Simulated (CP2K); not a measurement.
# SnH2F (SMILES [F][SnH2]) at U-revPBE-D3(BJ)/TZV2P-MOLOPT-PBE-GTH (core potential)

Aim: the vertical doublet–quartet gap of SnH2F at U-revPBE-D3(BJ)/TZV2P-MOLOPT-PBE-GTH (core potential), from 2 runs. 

The results are computed with CP2K 2026.2.

1 further run of the same task is left out (set aside as unsound or not needed).

## (1) The structure to begin with

SnH2F has 4 atoms, charge 0, and is taken as a doublet. SMILES: `[F][SnH2]`. Geometry: relaxed at PBE0-D4/def2-TZVP.

Bond lengths: F1–Sn2 1.932 Å, Sn2–H3 1.726 Å, Sn2–H4 1.726 Å. Angles: F1–Sn2–H3 103.3°, F1–Sn2–H4 103.3°, H3–Sn2–H4 113.3°.

## (2) A single-point energy at U-revPBE-D3(BJ)/TZV2P-MOLOPT-PBE-GTH (core potential)

Contents of job.inp:

```
&GLOBAL
  PROJECT job
  RUN_TYPE ENERGY
  PRINT_LEVEL MEDIUM
&END GLOBAL

&FORCE_EVAL
  METHOD QUICKSTEP
  &DFT
    BASIS_SET_FILE_NAME BASIS_MOLOPT_UZH
    POTENTIAL_FILE_NAME POTENTIAL_UZH
    MULTIPLICITY 2
    UKS T
    &QS
      METHOD GPW
      EPS_DEFAULT 1.0E-10
    &END QS
    &MGRID
      CUTOFF 400
      REL_CUTOFF 50
      NGRIDS 4
    &END MGRID
    &POISSON
      PERIODIC NONE
      POISSON_SOLVER MULTIPOLE
    &END POISSON
    &SCF
      SCF_GUESS ATOMIC
      EPS_SCF 1.0E-05
      MAX_SCF 40
      &OT
        MINIMIZER DIIS
        PRECONDITIONER FULL_ALL
      &END OT
      &OUTER_SCF
        EPS_SCF 1.0E-05
        MAX_SCF 2
      &END OUTER_SCF
    &END SCF
    &XC
      &XC_FUNCTIONAL
        &PBE
          PARAMETRIZATION REVPBE
        &END PBE
      &END XC_FUNCTIONAL
      &VDW_POTENTIAL
        POTENTIAL_TYPE PAIR_POTENTIAL
        &PAIR_POTENTIAL
          TYPE DFTD3(BJ)
          PARAMETER_FILE_NAME dftd3.dat
          REFERENCE_FUNCTIONAL revPBE
          R_CUTOFF 15
        &END PAIR_POTENTIAL
      &END VDW_POTENTIAL
    &END XC
    &PRINT
      &MOMENTS
        PERIODIC F
        REFERENCE COM
        MAX_MOMENT 1
      &END MOMENTS
      &MO_CUBES
        NLUMO 2
        NHOMO -1
        WRITE_CUBE F
      &END MO_CUBES
      &HIRSHFELD OFF
      &END HIRSHFELD
    &END PRINT
  &END DFT
  &SUBSYS
    &CELL
      ABC 9.7 9.5 8.4
      PERIODIC NONE
    &END CELL
    &COORD
      F      3.481650     4.374100     4.878700
      Sn     5.062550     4.321900     3.769700
      H      6.218350     3.509700     4.762100
      H      5.429950     5.990300     3.521300
    &END COORD
    &KIND F
      BASIS_SET TZV2P-MOLOPT-PBE-GTH-q7
      POTENTIAL GTH-PBE-q7
    &END KIND
    &KIND Sn
      BASIS_SET TZV2P-MOLOPT-PBE-GTH-q14
      POTENTIAL GTH-PBE-q14
    &END KIND
    &KIND H
      BASIS_SET TZV2P-MOLOPT-PBE-GTH-q1
      POTENTIAL GTH-PBE-q1
    &END KIND
  &END SUBSYS
&END FORCE_EVAL
```

The run is started by

```console
$ OMP_NUM_THREADS=1 cp2k.psmp job.inp > job.out
```

The log of the run:

```text
CP2K| version string:                                       CP2K version 2026.2
[...]
 GLOBAL| Method name                                                        CP2K
[...]
 GLOBAL| Run type                                                         ENERGY
[...]
 DFT| Spin unrestricted (spin-polarized) Kohn-Sham calculation               UKS
 DFT| Multiplicity                                                             2
[...]
 DFT| Charge                                                                   0
[...]
 FUNCTIONAL| PBE:
[...]
 QS| Method:                                                                 GPW
[...]
 QS| Density cutoff [a.u.]:                                                200.0
[...]
 QS| Relative density cutoff [a.u.]:                                        25.0
[...]
                             - Atoms:                                          4
[...]
                             - Spherical basis functions:                     98
[...]
 Number of electrons:                                                         12
[...]
     1 OT DIIS     0.15E+00    2.3     0.08339243       -91.2811241466 -9.13E+01
[...]
    17 OT DIIS     0.15E+00    2.7     0.00000537       -92.9756998897 -6.70E-08
  *** SCF run converged in    17 steps ***
[...]
  Overlap energy of the core charge distribution:               0.00000003235827
  Self energy of the core charge distribution:               -174.52183954604976
  Core Hamiltonian energy:                                     50.97344329606959
  Hartree energy:                                              44.19908501472010
  Exchange-correlation energy:                                -13.62256620518335
  Dispersion energy:                                           -0.00382248159106
  Total energy:                                               -92.97569988967622
[...]
                     Mulliken Population Analysis
 #  Atom  Element  Kind  Atomic population (alpha,beta) Net charge  Spin moment
       1     F        1         3.777249     3.732768    -0.510018     0.044481
       2     Sn       2         7.018139     6.275913     0.705947     0.742226
       3     H        3         0.602063     0.495214    -0.097277     0.106849
       4     H        3         0.602549     0.496104    -0.098653     0.106445
 # Total charge and spin       12.000000    11.000000    -0.000000     1.000000
[...]
  Dipole moment [Debye]
    X=  0.1931196E+01 Y= -0.1686240E+00 Z= -0.1558395E+01  Total=      2.4872773
[...]
 HOMO - LUMO gap [eV] :    3.325807
 ENERGY| Total FORCE_EVAL ( QS ) energy [hartree]            -92.975699889676221
[...]
```

Wall time 53 s (1 thread of Intel Xeon at 2.70GHz, shared host); peak memory 0.9 GiB.

## (3) The quartet

Contents of mol.inp:

```
&GLOBAL
    PROJECT_NAME mol
    RUN_TYPE ENERGY
    PRINT_LEVEL MEDIUM
&END GLOBAL

&FORCE_EVAL
    METHOD QS
    &DFT
        BASIS_SET_FILE_NAME BASIS_MOLOPT_UZH
        POTENTIAL_FILE_NAME POTENTIAL_UZH
        MULTIPLICITY 4
        UKS T
        &QS
            METHOD GPW
            EPS_DEFAULT 1.0E-10
        &END QS
        &MGRID
            CUTOFF 400
            REL_CUTOFF 50
            NGRIDS 4
        &END MGRID
        &POISSON
            PERIODIC NONE
            POISSON_SOLVER MULTIPOLE
        &END POISSON
        &SCF
            SCF_GUESS ATOMIC
            EPS_SCF 1.0E-05
            MAX_SCF 40
            &OT
                MINIMIZER DIIS
                PRECONDITIONER FULL_ALL
            &END OT
            &OUTER_SCF
                EPS_SCF 1.0E-05
                MAX_SCF 2
            &END OUTER_SCF
        &END SCF
        &XC
            &XC_FUNCTIONAL
                &PBE
                    PARAMETRIZATION REVPBE
                &END PBE
            &END XC_FUNCTIONAL
            &VDW_POTENTIAL
                POTENTIAL_TYPE PAIR_POTENTIAL
                &PAIR_POTENTIAL
                    TYPE DFTD3(BJ)
                    PARAMETER_FILE_NAME dftd3.dat
                    REFERENCE_FUNCTIONAL revPBE
                    R_CUTOFF 15
                &END PAIR_POTENTIAL
            &END VDW_POTENTIAL
        &END XC
        &PRINT
            &MOMENTS
                PERIODIC F
                REFERENCE COM
                MAX_MOMENT 1
            &END MOMENTS
            &MO_CUBES
                NLUMO 2
                NHOMO -1
                WRITE_CUBE F
            &END MO_CUBES
            &HIRSHFELD OFF
            &END HIRSHFELD
        &END PRINT
    &END DFT
    &SUBSYS
        &CELL
            ABC 9.7 9.5 8.4
            PERIODIC NONE
        &END CELL
        &COORD
            SCALED T
            F    0.35893299   0.46043158   0.58079762
            Sn   0.52191237   0.45493684   0.44877381
            H    0.64106701   0.36944211   0.56691667
            H    0.55978866   0.63055789   0.41920238
        &END COORD
        &KIND F
            BASIS_SET TZV2P-MOLOPT-PBE-GTH-q7
            POTENTIAL GTH-PBE-q7
        &END KIND
        &KIND Sn
            BASIS_SET TZV2P-MOLOPT-PBE-GTH-q14
            POTENTIAL GTH-PBE-q14
        &END KIND
        &KIND H
            BASIS_SET TZV2P-MOLOPT-PBE-GTH-q1
            POTENTIAL GTH-PBE-q1
        &END KIND
    &END SUBSYS
&END FORCE_EVAL
```

The run is started by

```console
$ OMP_NUM_THREADS=1 cp2k.psmp -i mol.inp -o mol.out
```

The log of the run:

```text
CP2K| version string:                                       CP2K version 2026.2
[...]
 GLOBAL| Method name                                                        CP2K
[...]
 GLOBAL| Run type                                                         ENERGY
[...]
 DFT| Spin unrestricted (spin-polarized) Kohn-Sham calculation               UKS
 DFT| Multiplicity                                                             4
[...]
 DFT| Charge                                                                   0
[...]
 FUNCTIONAL| PBE:
[...]
 QS| Method:                                                                 GPW
[...]
 QS| Density cutoff [a.u.]:                                                200.0
[...]
 QS| Relative density cutoff [a.u.]:                                        25.0
[...]
                             - Atoms:                                          4
[...]
                             - Spherical basis functions:                     98
[...]
 Number of electrons:                                                         13
[...]
     1 OT DIIS     0.15E+00    2.5     0.08638733       -90.9842916020 -9.10E+01
[...]
    37 OT DIIS     0.15E+00    3.1     0.00000863       -92.7573408351 -2.17E-07
  *** SCF run converged in    37 steps ***
[...]
  Overlap energy of the core charge distribution:               0.00000003235828
  Self energy of the core charge distribution:               -174.52183954604976
  Core Hamiltonian energy:                                     50.99537919992692
  Hartree energy:                                              44.32178593138542
  Exchange-correlation energy:                                -13.54884397107060
  Dispersion energy:                                           -0.00382248160885
  Total energy:                                               -92.75734083505857
[...]
                     Mulliken Population Analysis
 #  Atom  Element  Kind  Atomic population (alpha,beta) Net charge  Spin moment
       1     F        1         3.768001     3.481237    -0.249238     0.286763
       2     Sn       2         7.836346     5.976678     0.186976     1.859668
       3     H        3         0.697784     0.270011     0.032206     0.427773
       4     H        3         0.697870     0.272074     0.030056     0.425796
 # Total charge and spin       13.000000    10.000000    -0.000000     3.000000
[...]
  Dipole moment [Debye]
    X=  0.1116861E+01 Y=  0.2109899E+00 Z= -0.2579876E+00  Total=      1.1655264
[...]
 HOMO - LUMO gap [eV] :    1.165465
 ENERGY| Total FORCE_EVAL ( QS ) energy [hartree]            -92.757340835058571
[...]
```

Run time: 1.9 min. Hardware: 1 thread of Intel Xeon at 2.70GHz, shared host; peak memory 0.9 GiB.

## (4) Outcome

At U-revPBE-D3(BJ)/TZV2P-MOLOPT-PBE-GTH (core potential):

```
                                        quantity          value
                           doublet: total energy   -92.97570 Eh
                          doublet: dipole moment         2.49 D
     doublet: HOMO energy (highest over α and β)       -5.58 eV
      doublet: LUMO energy (lowest over α and β)       -4.36 eV
                      doublet: dispersion energy  -10.04 kJ/mol
                                   doublet: ⟨S²⟩          0.752
                           quartet: total energy   -92.75734 Eh
                          quartet: dipole moment         1.17 D
     quartet: HOMO energy (highest over α and β)       -2.30 eV
                      quartet: dispersion energy  -10.04 kJ/mol
                                   quartet: ⟨S²⟩          3.756
vertical energy of the quartet above the doublet       5.942 eV
```

What this shows: At this shape the quartet lies 5.94 eV (137 kcal/mol) above the doublet.
